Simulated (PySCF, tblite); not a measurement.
# C5H6O2: protonation, NMR shifts, electronic excitations, part 2 of 4

tblite 0.8.0 and PySCF 2.14.0. Atoms count from 0.

## 10. Geometry optimisation with GFN2-xTB

This step treats C₅H₇O₂+.

Job settings and geometry (Å):

```
{"job": {"kind": "relax", "xc": "GFN2-xTB", "basis": "xTB"}, "charge": 1, "multiplicity": 1}
O      2.010200     1.236400    -0.621600
C      1.379200     0.214600    -0.503700
O      1.861100    -0.971500    -0.975500
C      0.139000     0.065400     0.211300
C     -0.815800    -1.109500     0.368000
C     -1.306200     0.174600    -0.232100
C     -0.771800     1.091700     0.818900
H      2.698500    -0.806100    -1.427400
H     -1.125900    -1.385900     1.353300
H     -0.682800    -1.949900    -0.303800
H     -1.698300     0.390300    -1.199400
H     -0.603000     2.114400     0.570100
H     -1.101700     0.937400     1.871000
H      1.921100     0.169000     0.431300
```

The program printed:

```text
step      E/eV     max force
  0    -591.92159    4.540
  1    -592.14435    2.587
  2    -592.27034    1.213
  3    -592.37013    1.273
  4    -592.42856    1.210
  5    -592.47742    0.554
  6    -592.49706    0.542
  7    -592.55744    1.182
  8    -592.74921    3.153
  9    -592.49176    1.695
 10    -592.37215    2.451
 11    -592.49107    0.774
 12    -592.48316    0.764
 13    -592.48962    0.731
 14    -592.46315    0.852
 15    -592.42338    1.362
 16    -592.28463    3.154
 17    -592.42183    1.343
 18    -592.52275    0.796
 19    -592.66859    1.784
 20    -592.52634    0.810
 21    -592.37296    1.425
 22    -592.53644    0.760
 23    -592.68929    1.610
 24    -592.53947    0.735
 25    -592.35381    1.392
 26    -592.54488    0.676
 27    -592.68748    1.343
 28    -592.54745    0.668
 29    -592.35737    1.300
 30    -592.55014    0.633
 31    -592.68480    1.087
 32    -592.55254    0.645
 33    -592.36960    1.249
 34    -592.55365    0.631
 35    -592.68312    0.890
 36    -592.55586    0.671
 37    -592.38426    1.275
 38    -592.55585    0.668
 39    -592.68024    0.764
 40    -592.55733    0.809
 41    -592.39271    1.343
 42    -592.55649    0.951
 43    -592.66200    0.898
 44    -592.55230    1.092
 45    -592.36668    1.611
 46    -592.55050    1.233
 47    -592.60438    1.151
 48    -592.72170    1.157
 49    -592.59765    1.374
 50    -592.54100    1.439
 51    -592.63405    1.420
 52    -592.54146    1.411
 53    -592.34591    1.614
 54    -592.53620    1.242
 55    -592.56562    1.141
 56    -592.68657    0.875
 57    -592.55968    1.221
 58    -592.52738    1.271
 59    -592.62231    1.039
 60    -592.52576    1.202
 61    -592.32537    1.559
 62    -592.52100    1.085
 63    -592.54774    0.962
 64    -592.70678    1.442
 65    -592.54346    1.024
 66    -592.50664    1.117
 67    -592.61502    0.793
 68    -592.50557    1.042
 69    -592.28430    1.694
 70    -592.50302    0.946
 71    -592.53584    0.820
 72    -592.71041    1.647
 73    -592.53340    0.897
 74    -592.48411    1.041
 75    -592.59846    0.682
 76    -592.48349    0.967
 77    -592.23074    1.918
 78    -592.48205    0.876
 79    -592.52161    0.742
 80    -592.69240    1.574
 81    -592.51988    0.827
 82    -592.45472    1.017
 83    -592.57340    0.607
 84    -592.82866    2.871
 85    -592.56945    0.777
 86    -592.47939    1.013
 87    -592.27252    1.601
 88    -592.48586    0.670
 89    -592.54783    0.547
 90    -592.41168    1.015
 91    -592.54406    0.696
 92    -592.76587    2.428
 93    -592.54854    0.625
 94    -592.45010    0.990
 95    -592.58015    0.728
 96    -592.44815    0.979
 97    -592.18687    1.989
 98    -592.45446    0.685
 99    -592.52029    0.572
100    -592.71176    1.881
101    -592.52263    0.530
102    -592.40393    0.930
103    -592.54233    0.574
104    -592.75096    2.382
105    -592.54359    0.609
106    -592.40231    0.965
107    -592.54511    0.710
108    -592.74949    2.501
109    -592.54437    0.711
110    -592.39963    0.934
111    -592.54666    0.867
112    -592.74649    2.599
113    -592.54676    0.897
114    -592.40197    1.005
115    -592.55311    1.105
116    -592.59010    1.636
117    -592.74861    3.318
118    -591.92009   11.128
119    -592.67344    7.117
120    -592.75439    7.067
121    -593.37445    2.807
122    -593.43749    2.242
123    -593.51481    1.913
124    -593.61800    1.008
125    -593.75570    1.284
126    -593.86428    1.817
127    -593.88539    1.819
128    -593.97834    2.459
129    -594.05742    1.393
130    -594.12728    0.692
131    -594.17273    0.530
132    -594.19514    0.477
133    -594.22458    0.396
134    -594.25266    0.622
135    -594.28289    0.685
136    -594.31205    0.560
137    -594.33440    0.356
138    -594.34753    0.259
139    -594.35495    0.410
140    -594.36129    0.309
141    -594.36891    0.287
142    -594.37698    0.310
143    -594.38337    0.222
144    -594.38929    0.274
145    -594.39549    0.213
146    -594.40222    0.215
147    -594.40856    0.267
148    -594.41352    0.251
149    -594.41684    0.220
150    -594.41917    0.189
151    -594.42132    0.176
152    -594.42372    0.238
153    -594.42630    0.201
154    -594.42897    0.257
155    -594.43157    0.204
156    -594.43396    0.240
157    -594.43582    0.250
158    -594.43726    0.252
159    -594.43841    0.246
160    -594.43957    0.241
161    -594.44093    0.268
162    -594.44252    0.227
163    -594.44428    0.222
164    -594.44614    0.199
165    -594.44809    0.211
166    -594.44990    0.228
167    -594.45208    0.236
168    -594.45529    0.248
169    -594.46362    0.373
170    -594.47643    0.515
171    -594.49679    0.751
172    -594.49634    2.118
173    -594.48467    1.044
174    -594.53598    0.559
175    -594.55596    0.413
176    -594.57841    0.543
177    -594.58627    1.265
178    -594.63356    0.619
179    -594.69271    0.556
180    -594.83453    1.254
181    -594.87677    1.843
182    -594.95160    1.352
183    -595.03578    0.950
184    -595.11147    1.314
185    -595.14871    0.681
186    -595.17106    0.511
187    -595.18879    0.467
188    -595.21099    0.546
189    -595.22287    0.433
190    -595.23343    0.384
191    -595.24627    0.369
192    -595.26076    0.318
193    -595.27070    0.379
194    -595.28249    0.370
195    -595.29508    0.316
196    -595.30944    0.333
197    -595.32431    0.375
198    -595.34076    0.440
199    -595.35980    0.371
200    -595.37487    0.327
201    -595.38908    0.318
202    -595.40363    0.352
203    -595.41974    0.364
204    -595.43110    0.378
205    -595.44117    0.292
206    -595.44879    0.234
207    -595.45463    0.225
208    -595.45952    0.155
209    -595.46326    0.165
210    -595.46720    0.144
211    -595.47010    0.113
212    -595.47146    0.087
213    -595.47199    0.063
214    -595.47237    0.055
215    -595.47283    0.077
216    -595.47323    0.048
217    -595.47345    0.031
218    -595.47352    0.020
219    -595.47356    0.014
220    -595.47358    0.011
221    -595.47359    0.010
222    -595.47359    0.007
```

Along the way: (not every step is listed) (the energy doesn't fall at every step)

| step | energy from step 0 (eV) | largest force (eV/Å) |
| --- | --- | --- |
| 0 | 0.0000 | 4.5399 |
| 1 | -0.2228 | 2.5866 |
| 2 | -0.3487 | 1.2134 |
| 3 | -0.4485 | 1.2734 |
| 4 | -0.5070 | 1.2097 |
| 5 | -0.5558 | 0.5543 |
| 6 | -0.5755 | 0.5419 |
| 7 | -0.6359 | 1.1819 |
| 8 | -0.8276 | 3.1530 |
| 28 | -0.6259 | 0.6676 |
| 48 | -0.8001 | 1.1573 |
| 68 | -0.5840 | 1.0425 |
| 88 | -0.5643 | 0.6701 |
| 108 | -0.8279 | 2.5010 |
| 128 | -2.0567 | 2.4588 |
| 148 | -2.4919 | 0.2507 |
| 168 | -2.5337 | 0.2484 |
| 188 | -3.2894 | 0.5465 |
| 208 | -3.5379 | 0.1554 |
| 217 | -3.5519 | 0.0313 |
| 218 | -3.5519 | 0.0202 |
| 219 | -3.5520 | 0.0136 |
| 220 | -3.5520 | 0.0109 |
| 221 | -3.5520 | 0.0105 |
| 222 | -3.5520 | 0.0066 |

Close pairs (by a distance rule), those that changed most:

| bond | before (Å) | after (Å) | change (Å) |
| --- | --- | --- | --- |
| C1–H13 | 1.082 | 2.139 | +1.057 |
| C3–H13 | 1.799 | 1.091 | -0.708 |
| C3–C5 | 1.516 | 1.667 | +0.151 |
| C3–C6 | 1.501 | 1.619 | +0.118 |
| C1–C3 | 1.439 | 1.540 | +0.101 |
| C3–C4 | 1.522 | 1.618 | +0.096 |
| C4–C5 | 1.500 | 1.430 | -0.070 |
| C5–C6 | 1.494 | 1.429 | -0.064 |

The next job starts from the end point, and lists it.

## 11. Infrared spectrum with GFN2-xTB

Job settings and geometry (Å):

```
{"job": {"kind": "ir", "xc": "GFN2-xTB", "basis": "xTB"}, "charge": 1, "multiplicity": 1}
O      2.669360    -0.448303     0.236484
C      1.605228    -0.309553    -0.274771
O      1.327829    -0.398894    -1.562614
C      0.361315     0.007866     0.575908
C     -0.969297    -0.911568     0.534971
C     -1.026751     0.233732    -0.318545
C     -0.494727     1.366509     0.372210
H      2.117381    -0.602225    -2.096723
H     -1.447258    -0.910728     1.507081
H     -0.951641    -1.888369     0.065443
H     -0.950240     0.140285    -1.396773
H     -0.102459     2.182272    -0.224319
H     -0.907187     1.688676     1.320812
H      0.672013     0.021219     1.621203
```

The program printed:

```text
mode    cm-1     km/mol
  1      24.5      2.20
  2     175.4      5.20
  3     229.9      1.42
  4     330.9      6.64
  5     424.4     11.19
  6     509.0     81.18
  7     520.8     14.84
  8     561.1     51.51
  9     664.6    107.95
 10     755.1    110.92
 11     766.8     30.45
 12     830.8     40.38
 13     883.8      8.39
 14     923.8     10.10
 15     966.1      8.23
 16     979.7     35.20
 17    1033.5      9.86
 18    1068.9      7.72
 19    1100.9     48.40
 20    1101.3      3.30
 21    1126.8    158.78
 22    1174.7      0.03
 23    1181.2     49.35
 24    1231.5    144.89
 25    1264.8     19.70
 26    1356.9     10.94
 27    1442.1     11.69
 28    1448.6     24.06
 29    1837.8    478.98
 30    2952.5     42.50
 31    3027.8     10.78
 32    3059.0     10.75
 33    3061.6      9.11
 34    3075.9      9.60
 35    3079.3     14.90
 36    3384.2    131.27
ZPE 284.449  H(298)-E 305.051  G(298)-E 203.646 kJ/mol  S 340.11 J/(mol K)
```

The strongest bands and the atoms that carry them (share of the mass-weighted mode):

| cm⁻¹ | km/mol | atoms |
| --- | --- | --- |
| 509 | 81.2 | C3 29 %, C1 22 %, C6 15 % |
| 561 | 51.5 | C3 25 %, O0 21 %, O2 18 %, H7 13 % |
| 665 | 108.0 | H7 78 %, C3 10 % |
| 755 | 110.9 | C1 57 %, C3 21 % |
| 1127 | 158.8 | H7 33 %, O2 21 %, C3 15 %, H13 13 % |
| 1232 | 144.9 | C1 54 %, H7 17 %, O2 13 % |
| 1838 | 479.0 | C1 62 %, O0 36 % |
| 3384 | 131.3 | H7 94 % |

## 12. Single point (C₅H₇O₂+, multiplicity 1): PBE0-D3(BJ)/def2-TZVP

Geometry: GFN2-xTB.

The job, as its differences from that of step 11:

```diff
@@ -1,2 +1,2 @@
-{"job": {"kind": "ir", "xc": "GFN2-xTB", "basis": "xTB"}, "charge": 1, "multiplicity": 1}
+{"job": {"kind": "sp", "xc": "PBE0", "basis": "def2-TZVP", "d3": "d3bj", "grid": 2}, "charge": 1, "multiplicity": 1}
 O      2.669360    -0.448303     0.236484
```

The program printed:

```text
coarse grid: 11944 points
cycle   1  E = -344.4446737321  dE =  1.679e+00  |g| = 9.527e-01  |ddm| = 2.867e+00
cycle   2  E = -343.8976405380  dE =  5.470e-01  |g| = 1.939e+00  |ddm| = 2.450e+00
cycle   3  E = -344.6000530055  dE = -7.024e-01  |g| = 3.185e-01  |ddm| = 1.943e+00
cycle   4  E = -344.6159579155  dE = -1.590e-02  |g| = 1.229e-01  |ddm| = 3.274e-01
cycle   5  E = -344.6184992042  dE = -2.541e-03  |g| = 1.660e-02  |ddm| = 1.097e-01
cycle   6  E = -344.6185515369  dE = -5.233e-05  |g| = 6.704e-03  |ddm| = 2.128e-02
cycle   7  E = -344.6185613386  dE = -9.802e-06  |g| = 1.622e-03  |ddm| = 6.717e-03
final grid: 116064 points
cycle   8  E = -344.6062571047  dE = -6.087e-05  |g| = 1.191e-02  |ddm| = 7.273e-02
cycle   9  E = -344.6062001363  dE =  5.697e-05  |g| = 2.119e-02  |ddm| = 2.093e-02
cycle  10  E = -344.6062828643  dE = -8.273e-05  |g| = 2.986e-03  |ddm| = 1.478e-02
cycle  11  E = -344.6062845142  dE = -1.650e-06  |g| = 5.297e-04  |ddm| = 2.574e-03
cycle  12  E = -344.6062845547  dE = -4.051e-08  |g| = 1.980e-04  |ddm| = 5.003e-04
cycle  13  E = -344.6062845628  dE = -8.110e-09  |g| = 4.015e-05  |ddm| = 1.686e-04
converged SCF energy = -344.6062845628
```

It took 25 s on 1 thread of Arm Neoverse N1, shared host; peak memory 0.72 GiB.

## 13. Geometry optimisation with GFN2-xTB

This step treats C₅H₇O₂+ (triplet).

Job settings and geometry (Å):

```
{"job": {"kind": "relax", "xc": "GFN2-xTB", "basis": "xTB"}, "charge": 1, "multiplicity": 3}
O      2.685600    -0.454400     0.231200
C      1.594500    -0.300900    -0.297800
O      1.345300    -0.406500    -1.559400
C      0.358800     0.022500     0.555300
C     -0.972500    -0.915400     0.546300
C     -1.037700     0.232000    -0.327300
C     -0.494300     1.372300     0.361200
H      2.128800    -0.593200    -2.091700
H     -1.438200    -0.917600     1.505900
H     -0.961000    -1.891000     0.070700
H     -0.957200     0.136300    -1.403600
H     -0.110900     2.175600    -0.224400
H     -0.918400     1.691000     1.337400
H      0.679400     0.019300     1.612300
```

The program printed:

```text
step      E/eV     max force
  0    -590.67119    4.426
  1    -591.15226    4.034
  2    -591.41407    4.378
  3    -591.83132    2.381
  4    -592.05495    1.667
  5    -592.31415    1.477
  6    -592.41078    0.826
  7    -592.45130    0.615
  8    -592.49762    0.699
  9    -592.52760    0.766
 10    -592.58047    0.574
 11    -592.60530    0.565
 12    -592.62475    0.367
 13    -592.64126    0.364
 14    -592.66016    0.397
 15    -592.67737    0.350
 16    -592.68808    0.186
 17    -592.69267    0.159
 18    -592.69546    0.155
 19    -592.69861    0.217
 20    -592.70232    0.244
 21    -592.70597    0.212
 22    -592.70886    0.133
 23    -592.71073    0.138
 24    -592.71238    0.141
 25    -592.71503    0.148
 26    -592.71854    0.163
 27    -592.72342    0.184
 28    -592.75813    0.832
 29    -592.77337    1.135
 30    -592.57400    2.796
 31    -592.84884    0.528
 32    -592.85773    0.693
 33    -592.88167    0.338
 34    -592.90404    0.471
 35    -592.92351    0.378
 36    -592.95779    0.483
 37    -592.98549    0.578
 38    -593.00467    0.727
 39    -593.04138    0.590
 40    -593.09372    0.485
 41    -593.12603    0.361
 42    -593.13719    0.617
 43    -593.15209    0.275
 44    -593.16227    0.344
 45    -593.17145    0.352
 46    -593.17992    0.342
 47    -593.18730    0.252
 48    -593.19267    0.165
 49    -593.19598    0.154
 50    -593.19747    0.143
 51    -593.19861    0.149
 52    -593.19999    0.111
 53    -593.20125    0.103
 54    -593.20228    0.096
 55    -593.20297    0.072
 56    -593.20363    0.088
 57    -593.20444    0.093
 58    -593.20571    0.151
 59    -593.20765    0.196
 60    -593.21065    0.194
 61    -593.21423    0.229
 62    -593.21730    0.159
 63    -593.20755    0.773
 64    -593.22058    0.126
 65    -593.22180    0.078
 66    -593.22303    0.065
 67    -593.22374    0.053
 68    -593.22398    0.028
 69    -593.22409    0.022
 70    -593.22415    0.023
 71    -593.22422    0.026
 72    -593.22429    0.025
 73    -593.22435    0.018
 74    -593.22441    0.018
 75    -593.22448    0.020
 76    -593.22457    0.027
 77    -593.22466    0.024
 78    -593.22471    0.014
 79    -593.22474    0.015
 80    -593.22477    0.017
 81    -593.22481    0.020
 82    -593.22484    0.015
 83    -593.22485    0.011
 84    -593.22486    0.009
```

Relaxation path: (not every step is listed)

| step | energy from step 0 (eV) | largest force (eV/Å) |
| --- | --- | --- |
| 0 | 0.0000 | 4.4265 |
| 1 | -0.4811 | 4.0345 |
| 2 | -0.7429 | 4.3776 |
| 3 | -1.1601 | 2.3808 |
| 4 | -1.3838 | 1.6672 |
| 5 | -1.6430 | 1.4769 |
| 6 | -1.7396 | 0.8261 |
| 7 | -1.7801 | 0.6152 |
| 8 | -1.8264 | 0.6987 |
| 15 | -2.0062 | 0.3497 |
| 22 | -2.0377 | 0.1328 |
| 29 | -2.1022 | 1.1345 |
| 36 | -2.2866 | 0.4827 |
| 43 | -2.4809 | 0.2753 |
| 50 | -2.5263 | 0.1429 |
| 57 | -2.5332 | 0.0934 |
| 64 | -2.5494 | 0.1255 |
| 71 | -2.5530 | 0.0262 |
| 78 | -2.5535 | 0.0145 |
| 79 | -2.5535 | 0.0153 |
| 80 | -2.5536 | 0.0168 |
| 81 | -2.5536 | 0.0205 |
| 82 | -2.5536 | 0.0149 |
| 83 | -2.5537 | 0.0114 |
| 84 | -2.5537 | 0.0087 |

Close pairs (by a distance rule), those that changed most:

| bond | before (Å) | after (Å) | change (Å) |
| --- | --- | --- | --- |
| C3–C5 | 1.665 | 2.015 | +0.350 |
| C3–C4 | 1.629 | 1.542 | -0.087 |
| C3–C6 | 1.609 | 1.542 | -0.066 |
| C5–C6 | 1.439 | 1.483 | +0.044 |
| C4–C5 | 1.444 | 1.482 | +0.039 |
| O0–C1 | 1.222 | 1.190 | -0.032 |
| C6–H11 | 1.065 | 1.094 | +0.029 |
| C4–H8 | 1.067 | 1.094 | +0.027 |

The end geometry stands in the next job.

## 14. Harmonic vibrations with GFN2-xTB

Job settings and geometry (Å):

```
{"job": {"kind": "ir", "xc": "GFN2-xTB", "basis": "xTB"}, "charge": 1, "multiplicity": 3}
O      2.639007    -0.392128     0.670023
C      1.693657    -0.310226    -0.048637
O      1.591540    -0.446645    -1.328112
C      0.347538     0.016601     0.662717
C     -0.796180    -0.927164     0.240566
C     -1.452828     0.331691    -0.185850
C     -0.335766     1.270126     0.079414
H      2.431380    -0.651094    -1.783641
H     -1.235657    -1.502444     1.060477
H     -0.595852    -1.618753    -0.583186
H     -2.509454     0.552685    -0.180475
H      0.098736     1.703363    -0.826438
H     -0.484830     2.080311     0.799086
H      0.510919     0.063651     1.740092
```

The program printed:

```text
mode    cm-1     km/mol
  1      34.3      2.04
  2     137.0      4.80
  3     218.5      0.19
  4     260.0      0.36
  5     332.1     53.14
  6     405.8     14.72
  7     542.4     35.68
  8     602.1     76.93
  9     648.6    190.41
 10     696.1    144.75
 11     766.1      0.41
 12     781.7     10.49
 13     837.4     16.39
 14     904.7     24.42
 15     924.6     27.44
 16     959.0     11.72
 17     976.3     35.00
 18    1047.0      6.70
 19    1095.2      5.21
 20    1099.4      9.44
 21    1121.1    194.54
 22    1150.0      1.02
 23    1174.3     30.23
 24    1187.6      0.43
 25    1195.5      7.90
 26    1255.6    219.73
 27    1374.9    111.48
 28    1391.1      0.23
 29    1810.1    315.34
 30    2915.9      6.96
 31    2918.7      0.29
 32    2947.5     19.92
 33    2950.5      1.30
 34    2993.0      3.38
 35    3017.0    215.69
 36    3332.1    219.14
ZPE 275.163  H(298)-E 296.794  G(298)-E 190.877 kJ/mol  S 355.25 J/(mol K)
```

The strongest bands and the atoms that carry them (share of the mass-weighted mode):

| cm⁻¹ | km/mol | atoms |
| --- | --- | --- |
| 649 | 190.4 | C5 16 %, C3 15 %, C6 13 %, C4 13 % |
| 696 | 144.8 | C1 58 %, H7 20 %, O2 12 % |
| 1121 | 194.5 | H7 36 %, O2 31 % |
| 1256 | 219.7 | C1 43 %, O2 20 %, H7 10 % |
| 1375 | 111.5 | H8 26 %, H9 25 %, H12 22 %, H11 21 % |
| 1810 | 315.3 | C1 63 %, O0 34 % |
| 3017 | 215.7 | H10 92 % |
| 3332 | 219.1 | H7 94 % |

## 15. Single point (C5H7O2+ (triplet)): PBE0-D3(BJ)/def2-TZVP

Geometry: GFN2-xTB.

The job, as its differences from that of step 14:

```diff
@@ -1,2 +1,2 @@
-{"job": {"kind": "ir", "xc": "GFN2-xTB", "basis": "xTB"}, "charge": 1, "multiplicity": 3}
+{"job": {"kind": "sp", "xc": "PBE0", "basis": "def2-TZVP", "d3": "d3bj", "grid": 2}, "charge": 1, "multiplicity": 3}
 O      2.639007    -0.392128     0.670023
```

The program printed:

```text
coarse grid: 11944 points
cycle   1  E = -344.3809613052  dE =  1.624e+00  |g| = 6.067e-01  |ddm| = 2.140e+00
cycle   2  E = -343.9100882153  dE =  4.709e-01  |g| = 1.265e+00  |ddm| = 9.708e-01
cycle   3  E = -344.4962527588  dE = -5.862e-01  |g| = 2.762e-01  |ddm| = 7.429e-01
cycle   4  E = -344.5250355711  dE = -2.878e-02  |g| = 1.111e-01  |ddm| = 2.552e-01
cycle   5  E = -344.5300762936  dE = -5.041e-03  |g| = 2.647e-02  |ddm| = 7.728e-02
cycle   6  E = -344.5303442906  dE = -2.680e-04  |g| = 1.693e-02  |ddm| = 2.689e-02
cycle   7  E = -344.5304871786  dE = -1.429e-04  |g| = 6.918e-03  |ddm| = 1.588e-02
cycle   8  E = -344.5305164694  dE = -2.929e-05  |g| = 3.219e-03  |ddm| = 9.926e-03
cycle   9  E = -344.5305225745  dE = -6.105e-06  |g| = 1.122e-03  |ddm| = 3.692e-03
final grid: 116064 points
cycle  10  E = -344.5194623539  dE = -4.430e-05  |g| = 9.955e-03  |ddm| = 4.862e-02
cycle  11  E = -344.5192133419  dE =  2.490e-04  |g| = 2.646e-02  |ddm| = 2.117e-02
cycle  12  E = -344.5195035419  dE = -2.902e-04  |g| = 2.294e-03  |ddm| = 1.590e-02
cycle  13  E = -344.5195055765  dE = -2.035e-06  |g| = 6.825e-04  |ddm| = 1.693e-03
cycle  14  E = -344.5195057811  dE = -2.046e-07  |g| = 3.811e-04  |ddm| = 5.896e-04
cycle  15  E = -344.5195058586  dE = -7.749e-08  |g| = 2.177e-04  |ddm| = 4.088e-04
cycle  16  E = -344.5195058939  dE = -3.531e-08  |g| = 6.205e-05  |ddm| = 3.711e-04
cycle  17  E = -344.5195058967  dE = -2.859e-09  |g| = 1.409e-05  |ddm| = 1.158e-04
converged SCF energy = -344.5195058967
```

Run time: 60 s. Hardware: 1 thread of Arm Neoverse N1, shared host; peak memory 0.78 GiB.

## 16. Single point (C₅H₇O₂+, multiplicity 1): PBE0-D3(BJ)/def2-TZVP in water

Geometry: GFN2-xTB.

Job settings and geometry (Å):

```
{"job": {"kind": "sp", "xc": "PBE0", "basis": "def2-TZVP", "d3": "d3bj", "grid": 2, "solvent": "water"}, "charge": 1, "multiplicity": 1}
O      2.669360    -0.448303     0.236484
C      1.605228    -0.309553    -0.274771
O      1.327829    -0.398894    -1.562614
C      0.361315     0.007866     0.575908
C     -0.969297    -0.911568     0.534971
C     -1.026751     0.233732    -0.318545
C     -0.494727     1.366509     0.372210
H      2.117381    -0.602225    -2.096723
H     -1.447258    -0.910728     1.507081
H     -0.951641    -1.888369     0.065443
H     -0.950240     0.140285    -1.396773
H     -0.102459     2.182272    -0.224319
H     -0.907187     1.688676     1.320812
H      0.672013     0.021219     1.621203
```

The program printed:

```text
final grid: 116064 points
cycle   1  E = -344.7076655844  dE = -1.214e-03  |g| = 8.255e-02  |ddm| = 3.320e-01
cycle   2  E = -344.7042035858  dE =  3.462e-03  |g| = 1.637e-01  |ddm| = 1.889e-01
cycle   3  E = -344.7089165136  dE = -4.713e-03  |g| = 6.047e-03  |ddm| = 1.176e-01
cycle   4  E = -344.7089220544  dE = -5.541e-06  |g| = 3.086e-03  |ddm| = 6.728e-03
cycle   5  E = -344.7089237288  dE = -1.674e-06  |g| = 7.722e-04  |ddm| = 2.663e-03
cycle   6  E = -344.7089238256  dE = -9.682e-08  |g| = 3.136e-04  |ddm| = 8.722e-04
cycle   7  E = -344.7089238465  dE = -2.085e-08  |g| = 5.654e-05  |ddm| = 2.021e-04
cycle   8  E = -344.7089238471  dE = -6.391e-10  |g| = 1.317e-05  |ddm| = 8.309e-05
converged SCF energy = -344.7089238471
```

It took 25 s on 1 thread of Arm Neoverse N1, shared host; peak memory 0.81 GiB.

[end of part 2 of 4]
